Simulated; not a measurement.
Crystal: MoSe.

```
Mo Se
1.0
     3.50023    0.00000    0.00000
     0.00000    3.50023    0.00000
     0.00000    0.00000    3.50023
Mo Se
1 1
Direct
  0.00000 0.00000 0.00000
  0.50000 0.50000 0.50000
```

The cell was built by a generator and needn't be a form met in nature.

```yaml
Program: an electronic-structure code
Task: relaxation of cell and atoms
Functional: PBE0
Potentials_or_basis: built-in PAW
Cutoff: "420 eV (not typed: the program's choice for these potentials)"
k_mesh: 4 × 4 × 4
Occupations: fermi-dirac, width 0.05 eV
Spin: no spin polarisation
```

At the start: volume 21.44 Å³/atom.

Task: How do energy, volume and symmetry change on relaxing?

Result: It ends after 7 steps and the volume is 14.87 Å³/atom (-30.6 %); space group Pm-3m (No. 221, to 0.05 Å).

The path:
```tsv
step	energy change (eV)	largest force (eV/Å)	volume (Å³)
1	0.0000	0.0000	42.88
2	-1.1613	0.0000	36.91
3	-1.8612	0.0000	31.52
4	-1.9289	0.0000	29.47
5	-1.9306	0.0000	29.76
6	-1.9306	0.0000	29.74
7	-1.9285	0.0000	29.74
```

Final structure:
```xyz
2
Lattice="3.0983 0.0000 0.0000 0.0000 3.0983 0.0000 0.0000 0.0000 3.0983" Properties=species:S:1:pos:R:3 pbc="T T T"
Mo    0.0000    0.0000    0.0000
Se    1.5491    1.5491    1.5491
```

Caveat: the k mesh is coarse (spacing up to 0.45 Å⁻¹), so the values aren't converged, least of all with exact exchange; the volume moved by over 15 %; the plane-wave basis is chosen anew once the cell has moved, so the energies of steps on either side of that aren't comparable; the PAW data sets come from PBE, with cores solved anew for the run's functional, which leaves a small shift of forces and pressure.

The PBE0 cell relaxation behind this (2 atoms in its input) took 2.5 min of wall time on one NVIDIA H100 GPU, with 2 threads of AMD EPYC 7R13 (Zen 3). The host was shared with other jobs. The program was a development build.
